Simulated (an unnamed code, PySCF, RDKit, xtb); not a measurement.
**Which structure has the formula C2H2KN?**

Task: start from the formula C2H2KN, draw up candidate structures, narrow them down in stages, and characterise the one that lies lowest at 298.15 K.

Plan: many cheap relaxations first (GFN2-xTB), then density-functional screening, relaxation at PBE0-D3(BJ)/pcseg-1, vibrations and a final energy. The numbers are computed, not measured.

4 further runs of the same task are left out: 4 set aside as unsound or not needed.

**1. Candidates**

All bonding patterns within simple valence rules are listed by program: one Lewis structure each, at most two rings and one unusual centre or charged pair. O–O, O–halogen and N–halogen bonds and N–N–N chains are not drawn. That gives 38 candidates.

c016 [K][C]1=NC1; c027 NC#[C][K]; c028 C1=[N][K-][CH+]1; c032 N=C[C][K]; c041 C1=[C]2[K-][N@H+]12; c103 [C]=C[NH][K] (triplet); c108 [C]=[C](N)[K]; c113 [K][C@@H]1[C-]=[NH+]1; c123 C=C=[N][K]; c146 [C+]1=C[NH][K-]1; c161 [CH]/C=[N]\[K] (triplet); c169 N=C[C][K] (triplet); c225 [CH][C](=N)[K] (triplet); c271 [CH][C](=N)[K]; c403 C1=[N+]2[K-][C@H]12; c404 [C]=C[NH][K]; c405 [CH]1=N[CH+][K-]1; c455 [CH]/C=[N]\[K]; c456 [K][C]1=CN1; c487 [CH2+][K-][C]#N; c504 [K][N]1C=C1; c506 N[C]1=[C+][K-]1; c537 [CH]/C=[N]/[K] (triplet); c543 [C]=[C](N)[K] (triplet); c586 [C+]1=N[CH2][K-]1; c598 C#C[NH][K]; c607 [K][C@@H]1C=N1; c659 N#C[CH2][K]; c662 [CH2-][N+]#[C][K]; c701 [K][N@@H+]1[C-]=C1; c704 [K][N+]1=[C-]C1; c758 N=[C]1[CH+][K-]1; c760 [K][C]1=[C-][NH2+]1; c849 [CH]/C=[N]/[K]; c856 N1[C+]2[K-][C@H]12; c899 N=C=[CH][K]; c978 [CH-]=[N+]=[CH][K]; c994 [C-]#[N+][CH2][K].

Candidates are built by distance geometry, with a force field where one applies, in up to four conformers (letters a to d). 6 starts with atoms placed at random are added, to find patterns that the rules miss.

**2. Cheap relaxation of all starts**

All 48 starts are relaxed the same way. One of them, c994a (enumerated, embedded by distance geometry and UFF), in full:

Input file start.xyz:

```xyz
6
c994a
C     -2.812572     1.169722    -2.723548
C     -0.809386     2.379947    -1.691291
K      1.390337     1.472901    -2.889916
N     -1.926018     1.735358    -2.287258
H     -0.714618     2.151101    -0.627022
H     -0.902336     3.487614    -1.860944
```

On the command line:

```console
$ xtb start.xyz --gfn 2 --opt
```

The program printed (excerpt; [...] marks lines left out):

```text
* xtb version 6.7.1
[...]
          :  # basis functions                  18          :
[...]
          :  # electrons                        16          :
[...]
          :  Hamiltonian                  GFN2-xTB          :
[...]
          :  net charge                          0          :
          :  unpaired electrons                  0          :
[...]
   *** convergence criteria satisfied after 17 iterations ***
[...]
   *** GEOMETRY OPTIMIZATION CONVERGED AFTER 21 ITERATIONS ***
[...]
   *** convergence criteria satisfied after 3 iterations ***
[...]
         ::                     SUMMARY                     ::
         :::::::::::::::::::::::::::::::::::::::::::::::::::::
         :: total energy              -8.318009693019 Eh    ::
         :: gradient norm              0.000458572195 Eh/a0 ::
         :: HOMO-LUMO gap              0.804750636285 eV    ::
         ::.................................................::
         :: SCC energy                -8.463569654230 Eh    ::
         :: -> isotropic ES            0.041989366637 Eh    ::
         :: -> anisotropic ES          0.004356711344 Eh    ::
         :: -> anisotropic XC          0.014456201423 Eh    ::
         :: -> dispersion             -0.002668296977 Eh    ::
         :: repulsion energy           0.145559961211 Eh    ::
         :: add. restraining           0.000000000000 Eh    ::
         :: total charge               0.000000000000 e     ::
         :::::::::::::::::::::::::::::::::::::::::::::::::::::
[...]
         8        2.0000           -0.2821858              -7.6787 (HOMO)
         9        0.0000           -0.2526117              -6.8739 (LUMO)
[...]
          | TOTAL ENERGY               -8.318009693019 Eh   |
          | GRADIENT NORM               0.000458572195 Eh/α |
          | HOMO-LUMO GAP               0.804750636285 eV   |
           -------------------------------------------------
[...]
```

**3. The minima found**

45 of the 48 relaxations converged; 24 ended on a minimum already found. 21 distinct structures remain:

```
label             start          SMILES after     spin  energy (kcal/mol)           note
c659a             drawn  [CH2]1[C]2[N][K]12 ‡  singlet                0.0  bonds changed
c123a             drawn    [CH2][C]1[N][K]1 ‡  singlet                1.3  bonds changed
c586a  drawn and random  [CH2]1[C]2[K][N]12 ‡  singlet               19.0  bonds changed
c271a             drawn    [NH][C]1[CH][K]1 ‡  singlet               19.3  bonds changed
c994a  drawn and random  [C]1[N]2[CH2][K]12 ‡  singlet               28.5  bonds changed
c027a  drawn and random             NC#[C][K]  singlet               33.4               
c405a             drawn  [CH]1[N]2[CH][K]12 ‡  singlet               43.7  bonds changed
c504a  drawn and random  [CH]1[CH]2[K][N]12 ‡  singlet               44.2  bonds changed
c978a             drawn    [CH-]=[N+]=[CH][K]  singlet               45.7               
c856a             drawn  [CH]1[C]2[K][NH]12 ‡  singlet               50.9  bonds changed
c404a             drawn  [C]1[CH]2[NH][K]12 ‡  singlet               67.7  bonds changed
c225a             drawn     [CH][C][NH].[K] ‡  triplet               68.2     fell apart
c032b             drawn             N=C[C][K]  singlet               73.8               
c760a             drawn  [NH2]1[C]2[K][C]12 ‡  singlet               75.9  bonds changed
c161a             drawn  [CH]1[CH]2[N][K]12 ‡  triplet               77.3  bonds changed
c103a             drawn    [C]1[CH][NH][K]1 ‡  triplet               81.5  bonds changed
c169a             drawn             N=C[C][K]  triplet               90.2               
c169b             drawn             N=C[C][K]  triplet               91.9               
c103b             drawn  [C][C]1[H][K][NH]1 ‡  triplet               97.0  bonds changed
c543a             drawn     [C][C][NH2].[K] ‡  triplet               99.9     fell apart
c487a             drawn      [CH2][K][C][N] ‡  singlet              104.1
```

‡ marks the bonded skeleton alone, with all bonds drawn single: no Lewis structure was assigned that passes a check against the bond lengths.

GFN2-xTB has no spin polarisation, so it can't rank spin states and is rough for open shells.

**4. Single points on the low minima**

A choice of the minima (the low ones first, few conformers of a pattern, up to a cap) and the lowest that fell apart get a single point at r2SCAN-D4/def2-SVP on the tight-binding geometry, and one at HF/STO-3G for comparison. The lowest singlets are also tried as triplets at the same geometry (label ending in t). The first, c659a:

Input file input.yaml:

```yaml
crystal:
  periodic: [false, false, false]
  atoms:
    - {symbol: C, position_ang: [-1.470170, 1.610248, -2.061733]}
    - {symbol: C, position_ang: [-1.050506, 2.848376, -1.675151]}
    - {symbol: K, position_ang: [0.769183, 0.792477, -2.853673]}
    - {symbol: "N", position_ang: [-1.569917, 0.518510, -2.462151]}
    - {symbol: H, position_ang: [-1.060527, 3.041834, -0.611021]}
    - {symbol: H, position_ang: [-1.418272, 3.679339, -2.262107]}
basis:
  gaussian: {orbitals: def2-SVP}
scf: {lower_state_search: off}
hamiltonian: {xc: r2scan, dispersion: d4}
```

On the command line:

```console
$ dft run input.yaml --threads 1 --pin off --max-ram 2610MiB --events-out events.jsonl --progress --plain --runs-dir runs
```

The program printed (excerpt; [...] marks lines left out):

```text
Warning: RAYON_NUM_THREADS=1 ignored (pool sized by the plan → 1); use --threads N
Functional definition: r2SCAN
  name "r2SCAN"
[...]
880 factors; their error is unknown
[...]
mean field -19912.86982400 eV, -731.7844686041 hartree, gradient 5.9e-6 eV, S^2 0.000000; 0 other end points of the search recorded, 0 dependent functions left out
reference -19912.86985833 eV, -731.7844698655 hartree; 20, 20 occupied and 56, 56 virtual orbitals, 880 factors
Total energy: -19912.89292420 eV, -731.7853175206 hartree
Checks for a lower state left out: stability, starts, cluster_reference, orbital_swaps, neighbouring_geometries, increment
```

Run time: 1.1 s. Hardware: 1 thread of Intel Xeon 6975P-C (Granite Rapids), shared host.

Relative energies in kcal/mol, each column from its lowest structure that stays in one piece:

```
 label                SMILES     spin  GFN2-xTB  HF/STO-3G  r2SCAN-D4/def2-SVP
 c659a  [CH2]1[C]2[N][K]12 ‡  singlet       0.0        0.0                 0.0
 c123a    [CH2][C]1[N][K]1 ‡  singlet       1.3        2.7                 6.2
 c271a    [NH][C]1[CH][K]1 ‡  singlet      19.3       37.8                27.3
 c586a  [CH2]1[C]2[K][N]12 ‡  singlet      19.0       25.1                39.2
c123at    [CH2][C]1[N][K]1 ‡  triplet         –          –                49.7
c659at  [CH2]1[C]2[N][K]12 ‡  triplet         –          –                66.4
 c225a     [CH][C][NH].[K] ‡  triplet      68.2       54.3                76.7
c271at    [NH][C]1[CH][K]1 ‡  triplet         –          –                89.6
```

‡ marks the bonded skeleton alone, with all bonds drawn single: no Lewis structure was assigned that passes a check against the bond lengths.

**5. Relaxing the best candidates**

3 candidates are relaxed at PBE0-D3(BJ)/pcseg-1 (chosen among the lowest in one piece). The first, c659a:

Input file input.yaml:

```yaml
crystal:
  periodic: [false, false, false]
  atoms:
    - {symbol: C, position_ang: [-1.470170, 1.610248, -2.061733]}
    - {symbol: C, position_ang: [-1.050506, 2.848376, -1.675151]}
    - {symbol: K, position_ang: [0.769183, 0.792477, -2.853673]}
    - {symbol: N, position_ang: [-1.569917, 0.518510, -2.462151]}
    - {symbol: H, position_ang: [-1.060527, 3.041834, -0.611021]}
    - {symbol: H, position_ang: [-1.418272, 3.679339, -2.262107]}
basis:
  gaussian: {orbitals: pcseg-1.json}
hamiltonian: {xc: {name: PBE0}, dispersion: d3bj}
scf: {lower_state_search: "off"}
relax: {f_tol: 0.003}
```

The basis set pcseg-1 is read from a file made from the Basis Set Exchange's data (not shown).

On the command line:

```console
$ dft run input.yaml --threads 1 --pin off --max-ram 2610MiB --events-out events.jsonl --progress --plain --runs-dir runs
```

The program printed (excerpt; [...] marks lines left out):

```text
Warning: RAYON_NUM_THREADS=1 ignored (pool sized by the plan → 1); use --threads N
[...]
Functional definition: PBE0
  name "PBE0"
[...]
878 factors; integrals over basis functions are off by at most 3.1e-4 eV
[...]
mean field -19909.34965311 eV, -731.6551047099 hartree, gradient 1.4e-6 eV, S^2 0.000000; 0 other end points of the search recorded, 0 dependent functions left out
[...]
Atom 2 at     0.880243     0.948615    -2.819467 Å, force    -0.000060    -0.000253    -0.000075 eV/Å
Atom 3 at    -1.743987     0.476856    -2.439629 Å, force    -0.000510     0.000930     0.000733 eV/Å
Atom 4 at    -1.000123     3.015531    -0.622207 Å, force     0.000162     0.000644     0.002637 eV/Å
Atom 5 at    -1.357902     3.659712    -2.294623 Å, force    -0.001026     0.002666    -0.001771 eV/Å
Dipole moment:     1.664037    -0.238069    -0.447854 e Å
Checks for a lower state left out: stability, starts, cluster_reference, orbital_swaps, neighbouring_geometries, increment
```

Run time: 11 s. Hardware: 1 thread of Intel Xeon 6975P-C (Granite Rapids), shared host.

Energy change by step (eV): 0.0000, -0.1330, -0.1557, -0.1581, -0.1589, -0.1590, -0.1591.

After the run. Bond lengths: C1–C2 1.386 Å, C1–K3 2.629 Å, C2–K3 2.891 Å, C1–N4 1.184 Å, K3–N4 2.693 Å, C2–H5 1.092 Å, C2–H6 1.092 Å. Some angles: C1–C2–K3 65.1°, C2–C1–K3 86.3°, C2–C1–N4 166.5°, K3–C1–N4 80.2°, C1–K3–C2 28.6°, C1–K3–N4 25.7°, C2–K3–N4 54.3°, C1–N4–K3 74.1°, C1–C2–H5 115.5°, C1–C2–H6 115.5°.

**6. The relaxed candidates**

```
label     spin  r2SCAN-D4/def2-SVP (kcal/mol)  PBE0-D3(BJ)/pcseg-1, relaxed (kcal/mol)  time                                note
c659a  singlet                            0.0                                      0.0  11 s                                    
c123a  singlet                            6.2                                      0.0  22 s               same minimum as c659a
c271a  singlet                           27.3                                     24.2  26 s  rearranged to [CH]1[C]2[NH][K]12 ‡
```

‡ marks the bonded skeleton alone, with all bonds drawn single: no Lewis structure was assigned that passes a check against the bond lengths.

c659a: Bond lengths: C1–C2 1.386 Å, C1–K3 2.629 Å, C2–K3 2.891 Å, C1–N4 1.184 Å, K3–N4 2.693 Å, C2–H5 1.092 Å, C2–H6 1.092 Å. Some angles: C1–C2–K3 65.1°, C2–C1–K3 86.3°, C2–C1–N4 166.5°, K3–C1–N4 80.2°, C1–K3–C2 28.6°, C1–K3–N4 25.7°, C2–K3–N4 54.3°, C1–N4–K3 74.1°, C1–C2–H5 115.5°, C1–C2–H6 115.5°.

c123a: Bond lengths: C1–C2 1.386 Å, C1–K3 2.891 Å, C2–K3 2.628 Å, C2–N4 1.184 Å, K3–N4 2.693 Å, C1–H5 1.092 Å, C1–H6 1.092 Å. Some angles: C1–C2–K3 86.3°, C1–C2–N4 166.5°, K3–C2–N4 80.2°, C2–C1–K3 65.1°, C1–K3–C2 28.6°, C1–K3–N4 54.3°, C2–K3–N4 25.7°, C2–N4–K3 74.1°, C2–C1–H5 115.5°, C2–C1–H6 115.5°.

c271a: Bond lengths: C1–C2 1.268 Å, C1–K3 2.807 Å, C2–K3 2.626 Å, C2–N4 1.286 Å, K3–N4 2.649 Å, C1–H5 1.082 Å, N4–H6 1.021 Å. Some angles: C1–C2–K3 84.6°, C1–C2–N4 161.5°, K3–C2–N4 76.9°, C2–C1–K3 68.6°, C1–K3–C2 26.7°, C1–K3–N4 54.9°, C2–K3–N4 28.2°, C2–N4–K3 74.9°, C2–C1–H5 132.9°, K3–C1–H5 143.4°.

**7. Are they minima? Harmonic frequencies**

The lowest few in one piece go on as finalists. Harmonic vibrations at PBE0-D3(BJ)/pcseg-1 test each finalist and give the zero-point energy and the thermal terms. The first, c659a:

Input file input.yaml:

```yaml
basis:
  gaussian:
    orbitals: pcseg-1.json
crystal:
  periodic: [false, false, false]
  atoms:
    - {symbol: C, position_ang: [-1.554104, 1.580246, -2.055098]}
    - {symbol: C, position_ang: [-1.024336, 2.809825, -1.694813]}
    - {symbol: K, position_ang: [0.880243, 0.948615, -2.819467]}
    - {symbol: N, position_ang: [-1.743987, 0.476856, -2.439629]}
    - {symbol: H, position_ang: [-1.000123, 3.015531, -0.622207]}
    - {symbol: H, position_ang: [-1.357902, 3.659712, -2.294623]}
magnetization:
  spin_polarized: false
  initial_magnetization: 0
hamiltonian:
  xc: {name: PBE0}
  dispersion: d3bj
scf:
  lower_state_search: off
phonons: {}
```

The basis set pcseg-1 is read from a file made from the Basis Set Exchange's data (not shown).

On the command line:

```console
$ dft run input.yaml --threads 1 --pin off --max-ram 2610MiB --events-out events.jsonl --progress --plain --runs-dir runs
```

The program printed (excerpt; [...] marks lines left out):

```text
Warning: RAYON_NUM_THREADS=1 ignored (pool sized by the plan → 1); use --threads N
Functional definition: PBE0
  name "PBE0"
[...]
880 factors; integrals over basis functions are off by at most 3.4e-4 eV
[...]
mean field -19909.50858076 eV, -731.6609451932 hartree, gradient 1.8e-6 eV, S^2 0.000000; 0 other end points of the search recorded, 0 dependent functions left out
[...]
Atom 4 at    -1.000123     3.015531    -0.622207 Å, force     0.000167     0.000653     0.002651 eV/Å
Atom 5 at    -1.357902     3.659712    -2.294623 Å, force    -0.001019     0.002670    -0.001768 eV/Å
Dipole moment:     1.664037    -0.238069    -0.447853 e Å
Vibrations: 151.61 257.47 349.24 435.08 620.63 671.81 1054.92 1091.76 1425.55 2182.03 3140.43 3217.57 cm⁻¹, zero-point energy 0.904967 eV
Checks for a lower state left out: stability, starts, cluster_reference, orbital_swaps, neighbouring_geometries, increment
```

Run time: 47 s. Hardware: 1 thread of Intel Xeon 6975P-C (Granite Rapids), shared host.

**8. Zero-point energy and free-energy terms**

At 298.15 K and 1 atm, ideal gas, rigid rotor and harmonic oscillator:

```
label                SMILES     spin  point group  lowest mode (cm⁻¹)  zero-point (kcal/mol)  G − E (kcal/mol)
c659a  [CH2]1[C]2[N][K]12 ‡  singlet           Cs                 152                   20.9               3.2
c271a  [CH]1[C]2[NH][K]12 ‡  singlet           C1                 150                   20.7               2.6
```

Chiral structures get −RT ln 2 for their mirror image.

‡ marks the bonded skeleton alone, with all bonds drawn single: no Lewis structure was assigned that passes a check against the bond lengths.

**9. The final energy**

Each finalist gets a single point at CCSD(T)/def2-TZVPP.

c659a, CCSD(T)/def2-TZVPP:

input.yaml, as its differences from that of step 7:

```diff
@@ -1,4 +1 @@
-basis:
-  gaussian:
-    orbitals: pcseg-1.json
 crystal:
@@ -12,10 +9,4 @@
     - {symbol: H, position_ang: [-1.357902, 3.659712, -2.294623]}
-magnetization:
-  spin_polarized: false
-  initial_magnetization: 0
-hamiltonian:
-  xc: {name: PBE0}
-  dispersion: d3bj
-scf:
-  lower_state_search: off
-phonons: {}
+basis:
+  gaussian: {orbitals: def2-TZVPP}
+correlation: {method: ccsd_t, frozen_orbitals: {K: 5, C: 1, "N": 1, H: 0}}
```

On the command line:

```console
$ dft run input.yaml --threads 1 --pin off --max-ram 2610MiB --events-out events.jsonl --progress --plain --runs-dir runs
```

The program printed (excerpt; [...] marks lines left out):

```text
Warning: RAYON_NUM_THREADS=1 ignored (pool sized by the plan → 1); use --threads N
Functional definition: HF
  name "HF"
[...]
1059 factors; integrals over basis functions are off by at most 1.0e-3 eV
[...]
mean field -19879.09588719 eV, -730.5432993193 hartree, gradient 2.8e-6 eV, S^2 0.000000; 0 other end points of the search recorded, 0 dependent functions left out
8 core orbitals not correlated: weight in the atoms' cores, before any rotation towards them, 1.000 or more for the frozen orbitals, at most 0.000 for the correlated occupied ones
reference -19879.09588719 eV, -730.5432993193 hartree; 12, 12 occupied and 134, 134 virtual orbitals, 1059 factors
second order -18.59669008 eV of doubles, -0.00000000 eV of singles
cycle   1  -18.51859312 eV  change    7.8e-2 eV  update   1.0e-1
[...]
cycle  11  -19.07850013 eV  change    8.0e-6 eV  update   1.1e-5
perturbative correction -0.82074014 eV, -0.0301616437 hartree
Total energy: -19898.99512747 eV, -731.2745829110 hartree
```

Run time: 19 s. Hardware: 1 thread of Intel Xeon 6975P-C (Granite Rapids), shared host; peak memory 1.2 GiB.

**10. c271a at CCSD(T)/def2-TZVPP**

Input file input.yaml:

```yaml
crystal:
  periodic: [false, false, false]
  atoms:
    - {symbol: C, position_ang: [-0.550775, 1.536397, -0.941715]}
    - {symbol: C, position_ang: [-1.242824, 2.209876, -1.763182]}
    - {symbol: K, position_ang: [0.316311, 1.132777, -3.580770]}
    - {symbol: N, position_ang: [-1.686121, 2.710368, -2.861704]}
    - {symbol: H, position_ang: [-0.793920, 1.025198, -0.019577]}
    - {symbol: H, position_ang: [-1.777552, 3.726141, -2.824930]}
basis:
  gaussian:
    orbitals: def2-TZVPP
total_charge: 0
correlation:
  method: ccsd_t
  frozen_orbitals: {K: 5, C: 1, "N": 1, H: 0}
```

On the command line:

```console
$ dft run input.yaml --threads 1 --pin off --max-ram 2610MiB --events-out events.jsonl --progress --plain --runs-dir runs
```

The program printed (excerpt; [...] marks lines left out):

```text
Warning: RAYON_NUM_THREADS=1 ignored (pool sized by the plan → 1); use --threads N
Functional definition: HF
  name "HF"
[...]
1061 factors; integrals over basis functions are off by at most 7.8e-4 eV
[...]
mean field -19877.83394290 eV, -730.4969237217 hartree, gradient 1.5e-6 eV, S^2 0.000000; 0 other end points of the search recorded, 0 dependent functions left out
8 core orbitals not correlated: weight in the atoms' cores, before any rotation towards them, 1.000 or more for the frozen orbitals, at most 0.000 for the correlated occupied ones
reference -19877.83394290 eV, -730.4969237217 hartree; 12, 12 occupied and 134, 134 virtual orbitals, 1061 factors
second order -18.75623057 eV of doubles, -0.00000000 eV of singles
cycle   1  -18.64388809 eV  change    1.1e-1 eV  update   1.1e-1
[...]
cycle  13  -19.21136687 eV  change    1.8e-7 eV  update   4.1e-6
perturbative correction -0.86817109 eV, -0.0319046992 hartree
Total energy: -19897.91348086 eV, -731.2348331313 hartree
```

It took 19 s on 1 thread of Intel Xeon 6975P-C (Granite Rapids), shared host; peak memory 1.2 GiB.

**11. The ranking**

Energies in kcal/mol from c659a; G adds the thermal terms to the CCSD(T)/def2-TZVPP energy.

```
label                SMILES     spin  PBE0-D3(BJ)/pcseg-1  HF/def2-TZVPP  MP2/def2-TZVPP  CCSD(T)/def2-TZVPP     G  share at equilibrium     T1
c659a  [CH2]1[C]2[N][K]12 ‡  singlet                  0.0            0.0             0.0                 0.0   0.0               100.0 %  0.012
c271a  [CH]1[C]2[NH][K]12 ‡  singlet                 24.2           29.1            25.4                24.9  24.4               < 0.1 %  0.015
```

‡ marks the bonded skeleton alone, with all bonds drawn single: no Lewis structure was assigned that passes a check against the bond lengths.

Lowest found: c659a, `[CH2]1[C]2[N][K]12` ‡, a singlet of point group Cs. Bond lengths: C1–C2 1.386 Å, C1–K3 2.629 Å, C2–K3 2.891 Å, C1–N4 1.184 Å, K3–N4 2.693 Å, C2–H5 1.092 Å, C2–H6 1.092 Å. Some angles: C1–C2–K3 65.1°, C2–C1–K3 86.3°, C2–C1–N4 166.5°, K3–C1–N4 80.2°, C1–K3–C2 28.6°, C1–K3–N4 25.7°, C2–K3–N4 54.3°, C1–N4–K3 74.1°, C1–C2–H5 115.5°, C1–C2–H6 115.5°.

```xyz
6

C    -1.5541    1.5802   -2.0551
C    -1.0243    2.8098   -1.6948
K     0.8802    0.9486   -2.8195
N    -1.7440    0.4769   -2.4396
H    -1.0001    3.0155   -0.6222
H    -1.3579    3.6597   -2.2946
```

‡ marks the bonded skeleton alone, with all bonds drawn single: no Lewis structure was assigned that passes a check against the bond lengths.

(Continued in part 2 of 2.)
